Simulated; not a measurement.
# ZrSeS: the cost of one run

Method: DFT PBE+D3(BJ), scalar-relativistic, plane waves, PAW.

2 further runs of the same task are left out: 2 set aside as unsound or not needed.

## (1) The structure to begin with

Symmetry: P3m1, No. 156, trigonal system. The conventional cell has a = 3.657 Å, b = 3.657 Å, c = 23.803 Å, α = 90.00°, β = 90.00°, γ = 120.00°. Zr (site symmetry 3m) has 6 S at 2.57 Å as nearest neighbours. S (site symmetry 3m) is surrounded by 3 Zr at 2.57 Å. Zr (site symmetry 3m) is surrounded by 6 Se at 2.71 Å. Se (site symmetry 3m) is surrounded by 3 Zr at 2.71 Å.

As a file:

```
CELL_PARAMETERS angstrom
3.65678 0.00000 0.00000
-1.82839 3.16686 0.00000
0.00000 0.00000 23.80320
ATOMIC_POSITIONS crystal
Zr 0.00000 0.00000 0.25033
S 0.33333 0.66665 0.31161
S 0.66667 0.33333 0.18905
Zr 0.66667 0.33334 0.53271
Se 0.33333 0.66665 0.60383
Se 0.33333 0.66665 0.46159
```

## (2) The grid

Atoms count from 1 in the order of the input.

The upper layer of a bilayer is slid over the lower one; relaxed at each slide: nothing; the origin of the map has Se6 above S2; the distance between the facing planes is held at 3.57 Å.

The axes are (1) slide of the upper layer along the first cell vector, from Se6 above S2: 6 values from 0.000 to 0.833, periodic; (2) slide of the upper layer along the second cell vector, from Se6 above S2: 6 values from 0.000 to 0.833, periodic.

Nothing else is relaxed. Points are written as (first, second).

The two vectors of the plane (Å): (3.657, 0.000, 0.000); (-1.828, 3.167, 0.000).

## (3) Point (0/6, 0/6) of the map's two axes

input.yaml reads:

```yaml
crystal:
  lattice:
    - [3.6567776693, 0.0, 0.0]
    - [-1.8283888347, 3.1668623576, 0.0]
    - [0.0, 0.0, 23.8031978042]
  atoms:
    - { symbol: Zr, position: [0.0, 0.0, 0.250329988] }
    - { symbol: S, position: [0.3333333333, 0.6666666667, 0.3116097467] }
    - { symbol: S, position: [0.6666666667, 0.3333333333, 0.1890502292] }
    - { symbol: Zr, position: [0.6666666667, 1.3333333333, 0.5327121686] }
    - { symbol: Se, position: [0.3333333333, 0.6666666667, 0.603834742] }
    - { symbol: Se, position: [0.3333333333, 0.6666666667, 0.4615895952] }
basis:
  ecutwfc: 420
kpoints:
  mp_grid: { grid: [9, 9, 1] }
hamiltonian:
  xc: pbe
  pseudopotentials: { kind: paw, paw: { folder: soft_1 } }
  dispersion: d3bj
scf:
  occupations: { method: gaussian, width: 0.05 }
output:
  forces: true
  eigenvalues: true
efield:
  axis: 3
  dipole_correction: true
  ramp_width: 0.04
```

Run with:

```sh
$ dft run input.yaml --threads 1 --pin off --max-ram 3072MiB --backend cpu --events-out ev --progress --plain --runs-dir out
```

**Question.** How long does this run take on 1 thread of Arm Neoverse V1, shared host, and how much memory does it need?

About 18 s, with a peak of 0.46 GiB.
